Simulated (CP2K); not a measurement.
**C4H7B (SMILES CBC#CC) at GFN1-xTB**

Aim: the energy difference between two shapes of C4H7B at GFN1-xTB, from 2 runs. 

The results are computed with CP2K 2026.2.

3 further runs of the same task are left out: 2 that didn't finish, 1 set aside as unsound or not needed.

## (1) The system as given

The species is C4H7B (12 atoms), meant as a singlet with charge 0. As SMILES, `CBC#CC`. The coordinates come from a GFN2-xTB relaxation.

Bond lengths: C1–B2 1.577 Å, B2–C3 1.498 Å, C3–C4 1.210 Å, C4–C5 1.444 Å, C1–H6 1.090 Å, C1–H7 1.087 Å, C1–H8 1.090 Å, B2–H9 1.175 Å, C5–H10 1.090 Å, C5–H11 1.090 Å, C5–H12 1.090 Å. Some angles: C1–B2–C3 120.7°, B2–C3–C4 178.9°, C3–C4–C5 179.7°, C1–B2–H9 119.8°, C3–B2–H9 119.4°, B2–C1–H6 110.2°, B2–C1–H7 114.3°, B2–C1–H8 110.4°, C4–C5–H10 110.7°, C4–C5–H11 109.9°.

## (2) Energy and forces at GFN1-xTB

calc.inp

```
&GLOBAL
  PROJECT_NAME calc
  RUN_TYPE ENERGY_FORCE
  PRINT_LEVEL MEDIUM
&END GLOBAL
&FORCE_EVAL
  METHOD Quickstep
  &DFT
    ! Quickstep
    &QS
      METHOD XTB
      EPS_DEFAULT 1.0E-10
      &XTB
        GFN_TYPE 1
        CHECK_ATOMIC_CHARGES F
      &END XTB
    &END QS
    ! cluster boundary conditions
    &POISSON
      PERIODIC NONE
      POISSON_SOLVER ANALYTIC
    &END POISSON
    ! self-consistent field
    &SCF
      SCF_GUESS ATOMIC
      EPS_SCF 1.0E-07
      MAX_SCF 80
      &DIAGONALIZATION
        ALGORITHM STANDARD
      &END DIAGONALIZATION
      &MIXING
        METHOD BROYDEN_MIXING
        ALPHA 0.4
        NBUFFER 8
      &END MIXING
    &END SCF
    ! extra output
    &PRINT
      &MOMENTS
        PERIODIC F
        REFERENCE COM
        MAX_MOMENT 1
      &END MOMENTS
      &MO ON
        ENERGIES T
        OCCUPATION_NUMBERS T
        NDIGITS 6
        &EACH
          QS_SCF 0
        &END EACH
        ADD_LAST NUMERIC
      &END MO
      &HIRSHFELD OFF
      &END HIRSHFELD
    &END PRINT
  &END DFT
  ! structure
  &SUBSYS
    &CELL
      ABC 13.4 10.3 13.2
      PERIODIC NONE
    &END CELL
    &COORD
      C     -1.972920     0.388190     1.364970
      B     -0.446070     0.005410     1.457650
      C      0.392650    -0.099950     0.221470
      C      1.055700    -0.200360    -0.785140
      C      1.852770    -0.316540    -1.984100
      H     -2.169330     1.292840     1.940770
      H     -2.332810     0.552070     0.352800
      H     -2.586910    -0.389480     1.818380
      H      0.042250    -0.201570     2.505870
      H      2.847780    -0.695990    -1.749480
      H      1.368530    -0.995510    -2.686320
      H      1.948340     0.660890    -2.456880
    &END COORD
    &TOPOLOGY
      &CENTER_COORDINATES
      &END CENTER_COORDINATES
    &END TOPOLOGY
  &END SUBSYS
  &PRINT
    &FORCES ON
    &END FORCES
  &END PRINT
&END FORCE_EVAL
```

On the command line:

```sh
OMP_NUM_THREADS=1 cp2k.psmp -i calc.inp -o calc.out
```

Log:

```text
CP2K| version string:                                       CP2K version 2026.2
[...]
 GLOBAL| Method name                                                        CP2K
[...]
 GLOBAL| Run type                                                   ENERGY_FORCE
[...]
                             - Atoms:                                         12
[...]
                             - Spherical basis functions:                     34
[...]
 Number of electrons:                                                         26
[...]
     1 NoMix/Diag. 0.40E+00    0.0     0.17625436       -13.5683952698 -1.36E+01
[...]
    38 Broy./Diag. 0.40E+00    0.0     0.00000003       -13.5751651768 -1.51E-08
  *** SCF run converged in    38 steps ***
[...]
 TB_DIPOLE| Moment [Debye]          0.45079413      -0.03223572      -1.01826391
 TB_DIPOLE| Derivative [a.u.]       0.00000000       0.00000000       0.00000000
[...]
 ENERGY| Total FORCE_EVAL ( QS ) energy [hartree]            -13.575165178702715
 FORCES| Atomic forces [hartree/bohr]
 FORCES|   Atom     x               y               z               |f|
 FORCES|      1  2.69375281E-03 -4.85184415E-04  1.47587715E-03   3.10964974E-03
 FORCES|      2 -8.11994373E-03  2.62183965E-03 -6.03713795E-03   1.04524908E-02
 FORCES|      3 -1.13313579E-03 -3.10870561E-04  2.65900048E-03   2.90704674E-03
 FORCES|      4 -1.28034130E-03  4.27755899E-04  1.80695494E-03   2.25551216E-03
 FORCES|      5  1.78263376E-03 -4.90176123E-04 -2.25901751E-03   2.91911218E-03
 FORCES|      6  7.87506000E-04  1.12762635E-03  9.05128262E-04   1.64650055E-03
 FORCES|      7  6.25359091E-04 -2.60795554E-05 -2.19367329E-03   2.28121823E-03
 FORCES|      8  2.71057866E-05 -1.66526832E-03  7.92543796E-04   1.84444544E-03
 FORCES|      9  2.73215255E-03 -1.14170188E-03  6.02001586E-03   6.70885472E-03
 FORCES|     10  1.18878047E-03 -3.23095433E-04 -6.77740144E-04   1.40603036E-03
 FORCES|     11  1.11119993E-04 -6.52156474E-04 -1.32314729E-03   1.47931554E-03
 FORCES|     12  5.85010349E-04  9.17310871E-04 -1.16880430E-03   1.59680927E-03
 FORCES| Sum    -6.53123389E-16  3.39788961E-16  1.34657910E-16
[...]
```

Run time: 0.3 s. Hardware: 1 thread of Arm Neoverse V2, shared host.

## (3) The distorted shape

qs.inp

```
&GLOBAL
 PROJECT qs
 RUN_TYPE ENERGY_FORCE
 PRINT_LEVEL MEDIUM
&END GLOBAL

&FORCE_EVAL
 METHOD Quickstep
 &DFT
  ! Quickstep
  &QS
   METHOD XTB
   EPS_DEFAULT 1.0E-10
   &XTB
    GFN_TYPE 1
    CHECK_ATOMIC_CHARGES F
   &END XTB
  &END QS
  &POISSON
   PERIODIC NONE
   POISSON_SOLVER ANALYTIC
  &END POISSON
  &SCF
   SCF_GUESS ATOMIC
   EPS_SCF 1.0E-07
   MAX_SCF 80
   &DIAGONALIZATION
    ALGORITHM STANDARD
   &END DIAGONALIZATION
   &MIXING
    METHOD BROYDEN_MIXING
    ALPHA 0.4
    NBUFFER 8
   &END MIXING
  &END SCF
  ! extra output
  &PRINT
   &MOMENTS
    PERIODIC F
    REFERENCE COM
    MAX_MOMENT 1
   &END MOMENTS
   &MO ON
    ENERGIES T
    OCCUPATION_NUMBERS T
    NDIGITS 6
    &EACH
     QS_SCF 0
    &END EACH
    ADD_LAST NUMERIC
   &END MO
   &HIRSHFELD OFF
   &END HIRSHFELD
  &END PRINT
 &END DFT
 ! structure
 &SUBSYS
  ! box in angstrom
  &CELL
   ABC 13.4 10.3 13.1
   PERIODIC NONE
  &END CELL
  &COORD
   C     -1.839049     0.347956     1.352899
   B     -0.497239    -0.045258     1.496786
   C      0.409992    -0.110782     0.293586
   C      0.997608    -0.109910    -0.835970
   C      1.891567    -0.341598    -2.009226
   H     -2.257424     1.252453     1.902127
   H     -2.329607     0.591456     0.362864
   H     -2.604180    -0.452475     1.848896
   H      0.008218    -0.247750     2.431611
   H      2.836143    -0.773544    -1.754009
   H      1.357032    -1.032166    -2.650286
   H      1.886688     0.632915    -2.491340
  &END COORD
  &TOPOLOGY
   &CENTER_COORDINATES
   &END CENTER_COORDINATES
  &END TOPOLOGY
 &END SUBSYS
 ! extra output
 &PRINT
  &FORCES ON
  &END FORCES
 &END PRINT
&END FORCE_EVAL
```

On the command line:

```sh
OMP_NUM_THREADS=1 cp2k.psmp qs.inp > qs.out
```

Log:

```text
CP2K| version string:                                       CP2K version 2026.2
[...]
 GLOBAL| Method name                                                        CP2K
[...]
 GLOBAL| Run type                                                   ENERGY_FORCE
[...]
                             - Atoms:                                         12
[...]
                             - Spherical basis functions:                     34
[...]
 Number of electrons:                                                         26
[...]
     1 NoMix/Diag. 0.40E+00    0.0     0.20297450       -13.5203632793 -1.35E+01
[...]
    31 Broy./Diag. 0.40E+00    0.0     0.00000008       -13.5276552321  2.02E-09
  *** SCF run converged in    31 steps ***
[...]
 TB_DIPOLE| Moment [Debye]         -0.09747203       0.03207990      -0.65858268
 TB_DIPOLE| Derivative [a.u.]       0.00000000       0.00000000       0.00000000
[...]
 ENERGY| Total FORCE_EVAL ( QS ) energy [hartree]            -13.527655232268415
 FORCES| Atomic forces [hartree/bohr]
 FORCES|   Atom     x               y               z               |f|
 FORCES|      1 -1.76930237E-01  2.69706912E-02  4.33238663E-03   1.79026525E-01
 FORCES|      2  7.62621132E-02 -6.37791249E-03 -4.87944105E-02   9.07605761E-02
 FORCES|      3  4.50145912E-02  7.18848346E-04 -9.68072538E-02   1.06763639E-01
 FORCES|      4 -2.79280547E-02 -1.53233761E-02  8.39797024E-02   8.98185533E-02
 FORCES|      5 -4.22746163E-02  1.36400026E-02  1.75886040E-02   4.77760593E-02
 FORCES|      6  2.25530816E-02 -1.42798017E-02  8.56931140E-04   2.67074625E-02
 FORCES|      7  1.94897623E-02 -1.45294566E-02  8.63309230E-03   2.57970197E-02
 FORCES|      8  3.36941528E-02  2.53791544E-02 -2.05464076E-02   4.69207020E-02
 FORCES|      9  2.49891056E-02 -1.44795930E-02  5.97633092E-02   6.63759530E-02
 FORCES|     10  1.20441923E-02  3.31251853E-03  3.94681028E-03   1.31001015E-02
 FORCES|     11 -9.31004270E-04 -4.16499307E-03 -6.36795039E-03   7.66581557E-03
 FORCES|     12  1.40169137E-02 -8.66082093E-04 -6.58481365E-03   1.55107620E-02
 FORCES| Sum     1.92554306E-16 -1.94072189E-17  2.87964097E-16
[...]
```

It took 0.28 s on 1 thread of Arm Neoverse V2, shared host.

## (4) Summary of results

At GFN1-xTB:

```
                                                  quantity         value
                                 first shape: total energy  -13.57517 Eh
    first shape: dipole moment (from atomic charges alone)        1.11 D
                                  first shape: HOMO energy     -11.54 eV
                            first shape: dispersion energy  -8.44 kJ/mol
                     first shape: largest force on an atom    0.537 eV/Å
                             distorted shape: total energy  -13.52766 Eh
distorted shape: dipole moment (from atomic charges alone)        0.67 D
                              distorted shape: HOMO energy     -11.34 eV
                        distorted shape: dispersion energy  -8.45 kJ/mol
                 distorted shape: largest force on an atom    9.206 eV/Å
                    energy change with the atoms displaced      1.293 eV
```

What this shows: With the atoms displaced the energy rises by 1.29 eV (30 kcal/mol). The first shape isn't relaxed at this level, so the change isn't measured from a minimum. The largest force (first shape) is 0.54 eV/Å: the shape isn't a stationary point for this species at this level. The dipole (first shape) comes from point charges on the atoms alone, without atomic dipoles, so it is partial. The dipole (distorted shape) comes from point charges on the atoms alone, without atomic dipoles, so it is partial.
